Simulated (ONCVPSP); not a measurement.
# Ga: generating and testing an ONCV potential

Do these settings give a usable potential? It is generated, then checked for transferability, scattering, ghosts and hardness.

Method: ONCVPSP 4.0.1.1 (patched build), PBEsol, scalar-relativistic.

## 1. Settings

The settings as typed:

| Property | Result |
| --- | --- |
| element | gallium (Ga, Z = 31) |
| type | optimised norm-conserving Vanderbilt (ONCV) |
| frozen core | [Ne] |
| valence charge | 21 |
| reference configuration | 3s2 3p6 3d10 4s2 4p1 |
| partial waves | 3s+4s: rc 1.10 bohr, ncon 5, nbas 9, qcut 10.9 1/bohr, 3 projectors, debl 2.5 Ha; 3p+4p: rc 1.05 bohr, ncon 4, nbas 8, qcut 13.3 1/bohr, 2 projectors; 3d: rc 0.85 bohr, ncon 4, nbas 9, qcut 16.7 1/bohr, local; f scattering state at 0.22 Ha: rc 0.95 bohr, ncon 4, nbas 8, qcut 12.4 1/bohr, 2 projectors, debl 3.1 Ha |
| local potential | the d channel |
| core correction | Teter function, fcfact 4.75, rcfact 1.15 |

## 2. Generation

Ga.dat reads:

```
# ATOM AND REFERENCE CONFIGURATION
# atsym  z   nc   nv     iexc    psfile
  Ga 31.00    3    5  -116133      upf
#
#   n    l    f
    1    0    2.00
    2    0    2.00
    2    1    6.00
    3    0    2.00
    3    1    6.00
    3    2   10.00
    4    0    2.00
    4    1    1.00
#
# PSEUDOPOTENTIAL AND OPTIMIZATION
# lmax
    3
#
#   l,   rc,      ep,       ncon, nbas, qcut
    0    1.10    0.00    5    9   10.90
    1    1.05    0.00    4    8   13.30
    2    0.85    0.00    4    9   16.70
    3    0.95    0.22    4    8   12.40
#
# LOCAL POTENTIAL
# lloc, lpopt,  rc(5),   dvloc0
    2    5    0.85    0.00
#
# VANDERBILT-KLEINMAN-BYLANDER PROJECTORs
# l, nproj, debl
    0    3    2.50
    1    2    3.20
    2    0    3.90
    3    2    3.10
#
# MODEL CORE CHARGE
# icmod, fcfact, rcfact
    3    4.75    1.15
#
# LOG DERIVATIVE ANALYSIS
# epsh1, epsh2, depsh
   -7.00    5.00    0.04
#
# OUTPUT GRID
# rlmax, drl
    6.00    0.01
#
# TEST CONFIGURATIONS
# ncnf
    4
# nvcnf
#   n    l    f
    5
    3    0    2.00
    3    1    6.00
    3    2   10.00
    4    0    2.00
    4    1    0.00
#
    5
    3    0    2.00
    3    1    6.00
    3    2   10.00
    4    0    1.00
    4    1    0.00
#
    5
    3    0    2.00
    3    1    6.00
    3    2   10.00
    4    0    0.00
    4    1    0.00
#
    5
    3    0    2.00
    3    1    6.00
    3    2    9.00
    4    0    2.00
    4    1    1.00
#
```

Run with:

```
$ oncvpsp.x < Ga.dat > Ga.out
```

The output, Ga.out (without the consistency checks and plot data):

```text
ONCVPSP  (Optimized Norm-Conservinng Vanderbilt PSeudopotential)
scalar-relativistic version 4.0.1.1, modified

#   n    l    f        energy (Ha)
    1    0    2.00    -3.7561965E+02
    2    0    2.00    -4.6348649E+01
    2    1    6.00    -4.0359209E+01
    3    0    2.00    -5.4307204E+00
    3    1    6.00    -3.6264969E+00
    3    2   10.00    -7.0419174E-01
    4    0    2.00    -3.2937413E-01
    4    1    1.00    -9.4479440E-02

Reference configufation results
  iterations    32
  all-electron total energy (Ha)   -1.94245904D+03

Begin loop to  construct optimized pseudo wave functions
and semi-local pseudopoentials for all angular momenta

   Wellstate for l =  0  n =  5
     eigenvalue =   2.1706
     asymptotic potential =   2.6706
     half-point radius =  2.3874

Calculating optimized projector #   1

 for l=   0

    Fraction of norm inside rc  0.949274
    Optimizing pswf for qcut=  10.90 a_B^-1,  ecut=  59.43 Ha
    Residual kinetic energy error=  7.06D-05 Ha

    Energy error per electron        Cutoff
         Ha          eV             Ha
         0.01000     0.27211       36.95
         0.00100     0.02721       48.29
         0.00010     0.00272       58.22
         0.00001     0.00027      173.88

Calculating optimized projector #   2

 for l=   0

    Fraction of norm inside rc  0.045902
    Optimizing pswf for qcut=  10.90 a_B^-1,  ecut=  59.43 Ha
    Residual kinetic energy error=  2.69D-05 Ha

    Energy error per electron        Cutoff
         Ha          eV             Ha
         0.01000     0.27211       21.19
         0.00100     0.02721       42.26
         0.00010     0.00272       53.54
         0.00001     0.00027       82.40

Calculating optimized projector #   3

 for l=   0

    Fraction of norm inside rc  0.063495
    Optimizing pswf for qcut=  10.90 a_B^-1,  ecut=  59.43 Ha
    Residual kinetic energy error=  6.54D-05 Ha

    Energy error per electron        Cutoff
         Ha          eV             Ha
         0.01000     0.27211       30.35
         0.00100     0.02721       46.71
         0.00010     0.00272       57.79
         0.00001     0.00027       89.39

Calculating optimized projector #   1

 for l=   1

    Fraction of norm inside rc  0.901446
    Optimizing pswf for qcut=  13.31 a_B^-1,  ecut=  88.57 Ha
    Residual kinetic energy error=  1.60D-07 Ha

    Energy error per electron        Cutoff
         Ha          eV             Ha
         0.01000     0.27211       44.87
         0.00100     0.02721       56.98
         0.00010     0.00272       67.04
         0.00001     0.00027       75.83

Calculating optimized projector #   2

 for l=   1

    Fraction of norm inside rc  0.016538
    Optimizing pswf for qcut=  13.31 a_B^-1,  ecut=  88.57 Ha
    Residual kinetic energy error=  7.97D-09 Ha

    Energy error per electron        Cutoff
         Ha          eV             Ha
         0.01000     0.27211       27.08
         0.00100     0.02721       40.76
         0.00010     0.00272       53.18
         0.00001     0.00027       63.96

Calculating optimized projector #   1

 for l=   2

    Fraction of norm inside rc  0.635106
    Optimizing pswf for qcut=  16.70 a_B^-1,  ecut= 139.52 Ha
    Residual kinetic energy error=  4.80D-05 Ha

    Energy error per electron        Cutoff
         Ha          eV             Ha
         0.01000     0.27211      102.77
         0.00100     0.02721      120.69
         0.00010     0.00272      134.00
         0.00001     0.00027      343.12

   Wellstate for l =  3  n =  4
     eigenvalue =   0.2200
     asymptotic potential =   0.7200
     half-point radius = 13.2300

   Wellstate for l =  3  n =  5
     eigenvalue =   3.3200
     asymptotic potential =   3.8200
     half-point radius =  2.9066

Calculating optimized projector #   1

 for l=   3

    Fraction of norm inside rc  0.000005
    Optimizing pswf for qcut=  12.41 a_B^-1,  ecut=  77.01 Ha
    Residual kinetic energy error=  1.93D-09 Ha

    Energy error per electron        Cutoff
         Ha          eV             Ha
         0.01000     0.27211        0.49
         0.00100     0.02721        1.08
         0.00010     0.00272        2.85
         0.00001     0.00027        9.63

Calculating optimized projector #   2

 for l=   3

    Fraction of norm inside rc  0.027115
    Optimizing pswf for qcut=  12.41 a_B^-1,  ecut=  77.01 Ha
    Residual kinetic energy error=  3.00D-05 Ha

    Energy error per electron        Cutoff
         Ha          eV             Ha
         0.01000     0.27211       28.16
         0.00100     0.02721       50.59
         0.00010     0.00272       69.12
         0.00001     0.00027       86.11

Construct Vanderbilt / Kleinmman-Bylander projectors

B matrix Hermiticity error, ll=   0
   1   2    7.6232E-04
   1   3   -1.2307E-03
   2   3    1.2666E-04

  Orthonormal projector coefficients  4.5675E+01  1.4488E+01 -2.0079E+00

B matrix Hermiticity error, ll=   1
   1   2    3.2449E-04

  Orthonormal projector coefficients  1.6701E+01 -8.4294E+00

B matrix Hermiticity error, ll=   3
   1   2    3.8413E-07

  Orthonormal projector coefficients  4.8909E+01 -4.5736E+00

Model core correction analysis
  based on d2Exc/dn_idn_j

d2excae - all-electron derivatives

   -4.425383D-02   -4.147870D-02   -3.241820D-02   -2.260987D-03
   -8.957859D-04
   -4.147883D-02   -4.022427D-02   -3.200092D-02   -2.684388D-03
   -1.029348D-03
   -3.241849D-02   -3.200109D-02   -3.043060D-02   -6.147932D-03
   -2.484510D-03
   -2.260935D-03   -2.684272D-03   -6.147153D-03   -3.283828D-02
   -2.472083D-02
   -8.957929D-04   -1.029343D-03   -2.484224D-03   -2.471605D-02
   -2.958694D-02

d2excps - pseudofunction derivatives with no core correction

   -4.921420D-02   -4.305981D-02   -3.607278D-02   -2.759725D-03
   -1.000703D-03
   -4.306040D-02   -4.154265D-02   -3.587345D-02   -2.807103D-03
   -1.083251D-03
   -3.607324D-02   -3.587357D-02   -3.287848D-02   -6.322313D-03
   -2.590030D-03
   -2.759716D-03   -2.806986D-03   -6.321537D-03   -3.287660D-02
   -2.472607D-02
   -1.000729D-03   -1.083246D-03   -2.589746D-03   -2.472129D-02
   -2.958855D-02

rms 2nd derivative error    1.946099E-03

rmatch, rhocmatch    0.3140  120.3044

Teter function model core charge with specified parameters

d2excps - pseudofunction derivatives with core correction

   -4.234671D-02   -4.089327D-02   -3.505109D-02   -2.235490D-03
   -9.202680D-04
   -4.089327D-02   -4.039463D-02   -3.515651D-02   -2.645117D-03
   -1.041401D-03
   -3.505121D-02   -3.515662D-02   -3.234105D-02   -6.247977D-03
   -2.564502D-03
   -2.235426D-03   -2.644996D-03   -6.247201D-03   -3.283661D-02
   -2.472008D-02
   -9.202702D-04   -1.041395D-03   -2.564218D-03   -2.471530D-02
   -2.958703D-02

rms 2nd derivative error    1.293348E-03

Pseudoatom total energy -258.255751

Diagnostic tests using Vanderbilt-Kleinman-Bylander pseudopotentials
  1 or more projectors used as specified by nproj input data

   l    rcore       rmatch      e in        delta e   norm test  slope test

   0   1.1026824   1.1361622  -5.4307204  -0.0000012   1.0002928   1.0002709
   0   1.1026824   1.1361622  -0.3293741   0.0000117   1.0000648   1.0000526
   0   1.1026824   1.1361622   2.1706259   0.0001302   1.0004196   1.0004196

   1   1.0511546   1.0830699  -3.6264969  -0.0000390   1.0003088   1.0003178
   1   1.0511546   1.0830699  -0.0944794   0.0000072   1.0000836   1.0000894

   2   0.8525842   0.8784705  -0.7041917  -0.0000071   1.0000014   1.0000178

   3   0.9552101   0.9842123   0.2200000   0.0002396   1.0001077   1.0001077
   3   0.9552101   0.9842123   3.3200000   0.0003775   1.0002055   1.0002055

 Testing for bound ghosts
   n   l    E NL Schr. Eq   E Basis Diag.   E Cutoff

   1   0       -5.430722       -5.430709    369.47
   2   0       -0.329362       -0.148676    369.47

   2   1       -3.626536       -3.626481    274.89
   3   1       -0.094472        0.330742    274.89

 Testing for highly-localized positive-energy ghosts
       l    <radius>/rc     E Basis Diag.   E Cutoff

       0        0.753355       32.031822    369.47  WARNING - GHOST(+)

Test configuration 0

   n   l     f        eae           eps        diff
   1   0  2.0000 -375.61965393
   2   0  2.0000  -46.34864928
   2   1  6.0000  -40.35920948
   3   0  2.0000   -5.43072042   -5.43072161   -1.20D-06
   3   1  6.0000   -3.62649692   -3.62653587   -3.90D-05
   3   2 10.0000   -0.70419174   -0.70419886   -7.12D-06
   4   0  2.0000   -0.32937413   -0.32936245    1.17D-05
   4   1  1.0000   -0.09447944   -0.09447225    7.19D-06

    Total energies and differences
      AE_ref= -1.94245904D+03  AE_tst= -1.94245904D+03  dif=  0.00D+00
      PS_ref= -2.58255751D+02  PS_tst= -2.58255751D+02  dif=  1.31D-12
      PSP excitation error= -1.31D-12

Test configuration 1

   n   l     f        eae           eps        diff
   1   0  2.0000 -375.92733777
   2   0  2.0000  -46.65355864
   2   1  6.0000  -40.66447422
   3   0  2.0000   -5.73608184   -5.73594748    1.34D-04
   3   1  6.0000   -3.93199529   -3.93192780    6.75D-05
   3   2 10.0000   -1.00907077   -1.00908874   -1.80D-05
   4   0  2.0000   -0.60131681   -0.60129071    2.61D-05

    Total energies and differences
      AE_ref= -1.94245904D+03  AE_tst= -1.94225032D+03  dif=  2.09D-01
      PS_ref= -2.58255751D+02  PS_tst= -2.58047010D+02  dif=  2.09D-01
      PSP excitation error= -1.41D-05

Test configuration 2

   n   l     f        eae           eps        diff
   1   0  2.0000 -376.37605627
   2   0  2.0000  -47.09223196
   2   1  6.0000  -41.10399110
   3   0  2.0000   -6.17882276   -6.17865991    1.63D-04
   3   1  6.0000   -4.37474556   -4.37453658    2.09D-04
   3   2 10.0000   -1.44746884   -1.44769075   -2.22D-04
   4   0  1.0000   -0.95668758   -0.95662656    6.10D-05

    Total energies and differences
      AE_ref= -1.94245904D+03  AE_tst= -1.94147356D+03  dif=  9.85D-01
      PS_ref= -2.58255751D+02  PS_tst= -2.57270214D+02  dif=  9.86D-01
      PSP excitation error= -5.54D-05

Test configuration 3

psatom: WARNING lschvkbb convergence error n,l,iter=   3   1   4
ea(ii),et,emin,emax -1.028560E-01 -1.131416E-01 -1.131416E-01 -1.131416E-01
run_config: WARNING for fully non-local PS atom, stg. 1
 WARNING no output for configuration 4

Test configuration 4

   n   l     f        eae           eps        diff
   1   0  2.0000 -376.33193440
   2   0  2.0000  -47.09367464
   2   1  6.0000  -41.10126073
   3   0  2.0000   -6.11857165   -6.12279984   -4.23D-03
   3   1  6.0000   -4.30653983   -4.30938262   -2.84D-03
   3   2  9.0000   -1.35728092   -1.35745826   -1.77D-04
   4   0  2.0000   -0.71135253   -0.71153683   -1.84D-04
   4   1  1.0000   -0.40894435   -0.40898090   -3.66D-05

    Total energies and differences
      AE_ref= -1.94245904D+03  AE_tst= -1.94144070D+03  dif=  1.02D+00
      PS_ref= -2.58255751D+02  PS_tst= -2.57237104D+02  dif=  1.02D+00
      PSP excitation error= -3.00D-04
```

Run time: 6.5 s. Hardware: 1 thread of Neoverse-V1, shared host.

All-electron and pseudo partial waves u(r) = r·R(r), from the program's wave files:

| r (bohr) | 3s AE | 3s PS |
| --- | --- | --- |
| 0.055 | 0.1198 | 0.1631 |
| 0.110 | -0.5881 | 0.3262 |
| 0.165 | -0.7227 | 0.4887 |
| 0.220 | -0.4074 | 0.6489 |
| 0.275 | 0.0774 | 0.8031 |
| 0.330 | 0.5501 | 0.9458 |
| 0.385 | 0.9264 | 1.0699 |
| 0.440 | 1.1830 | 1.1688 |
| 0.495 | 1.3279 | 1.2370 |
| 0.550 | 1.3818 | 1.2714 |
| 0.605 | 1.3695 | 1.2722 |
| 0.660 | 1.3113 | 1.2408 |
| 0.715 | 1.2248 | 1.1816 |
| 0.770 | 1.1226 | 1.1005 |
| 0.825 | 1.0141 | 1.0050 |
| 0.880 | 0.9058 | 0.9029 |
| 0.935 | 0.8016 | 0.8009 |
| 0.990 | 0.7042 | 0.7040 |
| 1.045 | 0.6148 | 0.6146 |
| 1.100 | 0.5341 | 0.5339 |
| 1.155 | 0.4619 | 0.4618 |
| 1.210 | 0.3980 | 0.3979 |
| 1.265 | 0.3419 | 0.3418 |
| 1.320 | 0.2930 | 0.2929 |
| 1.375 | 0.2504 | 0.2503 |
| 1.430 | 0.2136 | 0.2135 |

Densities times 4π (e/bohr³); a dash where the program caps the true core:

| r (bohr) | pseudo valence | true core | model core |
| --- | --- | --- | --- |
| 0.055 | 21.61 | – | 530.7 |
| 0.165 | 49.02 | – | 291.1 |
| 0.275 | 101.3 | 245.9 | 80.9 |
| 0.385 | 128.1 | 31.4 | 8.874 |
| 0.495 | 107.7 | 3.63 | 0.1237 |
| 0.605 | 71.09 | 0.4089 | 0.01189 |
| 0.715 | 42.47 | 0.0454 | 4.658e-05 |
| 0.825 | 24.79 | 0.005083 | 0.0003734 |
| 0.935 | 14.36 | 0.0005727 | 2.832e-05 |
| 1.045 | 8.435 | 6.507e-05 | 1.144e-05 |
| 1.155 | 5.128 | 7.554e-06 | 0 |
| 1.265 | 3.257 | 9.066e-07 | 0 |
| 1.375 | 2.176 | 1e-07 | 0 |

## 3. Transferability, from the output's test configurations

1 test gave no usable energy difference (3s2 3p6 3d10 4s0 4p0).

Excitation and ionisation energies from 3s2 3p6 3d10 4s2 4p1, with the error of the potential.

```csv
valence configuration,charge,ΔE all-electron (eV),error AE − PS (meV)
3s2 3p6 3d10 4s2 4p0,+1,5.680,-0.4
3s2 3p6 3d10 4s1 4p0,+2,26.816,-1.5
3s2 3p6 3d9 4s2 4p1,+1,27.711,-8.2
```

## 4. Does it scatter like the atom?

Taken from the files of the generation run. The phase is arctan(r·R′/R) of the radial function R, unwrapped, with energies in Ha. A pole is an energy at which the radial function vanishes at the test radius. The pseudo phase is shifted by a multiple of π to meet the all-electron one at the reference energy. Levels narrower than the energy grid can be missing from the poles. The last column is the largest difference on the grid between −0.5 and +0.5 Ha.

| channel | radius (bohr) | reference (Ha) | poles AE | poles PS | window around the reference with phases within 0.05 rad (Ha) | largest difference near zero (rad) |
| --- | --- | --- | --- | --- | --- | --- |
| s | 1.12 | -0.33 | -4.61 | -4.61 | the whole range | 0.000 |
| p | 1.06 | -0.09 | -2.36 | -2.36 | the whole range | 0.000 |
| d | 0.86 | -0.70 | 2.40 | 2.65 | below 4.6 | 0.004 |
| f | 0.97 | 0.22 | none | none | the whole range | 0.000 |

Phases (rad) along the scan:

| E (Ha) | d AE | d PS | f AE | f PS |
| --- | --- | --- | --- | --- |
| -6.96 | 1.052 | 1.068 | 1.284 | 1.284 |
| -6.32 | 1.000 | 1.018 | 1.273 | 1.273 |
| -5.68 | 0.931 | 0.953 | 1.261 | 1.261 |
| -5.04 | 0.840 | 0.865 | 1.247 | 1.247 |
| -4.40 | 0.710 | 0.739 | 1.232 | 1.232 |
| -3.76 | 0.519 | 0.553 | 1.215 | 1.215 |
| -3.12 | 0.237 | 0.271 | 1.195 | 1.195 |
| -2.48 | -0.147 | -0.121 | 1.172 | 1.172 |
| -1.84 | -0.556 | -0.546 | 1.146 | 1.146 |
| -1.20 | -0.885 | -0.884 | 1.115 | 1.115 |
| -0.56 | -1.114 | -1.114 | 1.077 | 1.077 |
| 0.08 | -1.270 | -1.268 | 1.032 | 1.032 |
| 0.72 | -1.382 | -1.376 | 0.975 | 0.975 |
| 1.36 | -1.466 | -1.456 | 0.903 | 0.903 |
| 2.00 | -1.534 | -1.518 | 0.810 | 0.810 |
| 2.64 | -1.592 | -1.570 | 0.686 | 0.686 |
| 3.28 | -1.643 | -1.614 | 0.519 | 0.519 |
| 3.92 | -1.691 | -1.654 | 0.298 | 0.298 |
| 4.56 | -1.739 | -1.690 | 0.022 | 0.022 |

## 5. Convergence and ghost test

Read off the output, the cutoffs (Ha) at which the residual kinetic energy of the hardest occupied pseudo-wave falls to 1 and 0.1 mHa per electron: 121 Ha and 134 Ha.

The program's own ghost test: no bound ghost flagged; GHOST(+) flagged for s at 871.6 eV.

Cutoff (Ha) at which the first wave of each channel reaches a given error (Ha per electron):

| error | s | p | d | f |
| --- | --- | --- | --- | --- |
| 1.0e-02 | 36.9 | 44.9 | 102.8 | 0.5 |
| 3.2e-03 | 43.2 | 50.9 | 112.1 | 0.7 |
| 1.0e-03 | 48.3 | 57.0 | 120.7 | 1.1 |
| 3.2e-04 | 52.8 | 62.4 | 127.2 | 1.7 |
| 1.0e-04 | 58.2 | 67.0 | 134.0 | 2.8 |
| 3.2e-05 | 106.9 | 71.8 | 164.4 | 5.2 |
| 1.0e-05 | 173.9 | 75.8 | 343.1 | 9.6 |

## 6. Summary of results

| quantity | value |
| --- | --- |
| cutoffs for 1 and 0.1 mHa per electron, occupied waves | 121 Ha and 134 Ha |
| bound ghosts | none found |
| GHOST(+) flags | s at 872 eV |
| largest test error (AE − PS) | -8.2 meV, for 3s2 3p6 3d9 4s2 4p1 (1 test unsolved) |
| largest phase difference near zero energy, channels read | 0.004 rad |
| rms error of d²Exc/dn², without and with the model core | 1.95 and 1.29 mHa |

**Reading.** The worst unpolarised test, 3s2 3p6 3d9 4s2 4p1, is off by 8.2 meV on 27.7 eV; by total energies transferability rates as good where solved. Of the tests 1 gave no usable energy difference, which is a warning in itself. It counts as very hard, with 121 Ha needed at the looser tolerance. At the looser tolerance the 3d wave is the slowest; 3p needs 57 Ha. It is free of bound ghosts as far as tested. Near zero energy the phases of the channels with partial waves agree within 0.004 rad. The program also flags highly localised states, GHOST(+) (s). These are tests on the free atom; a crystal test is still owed.
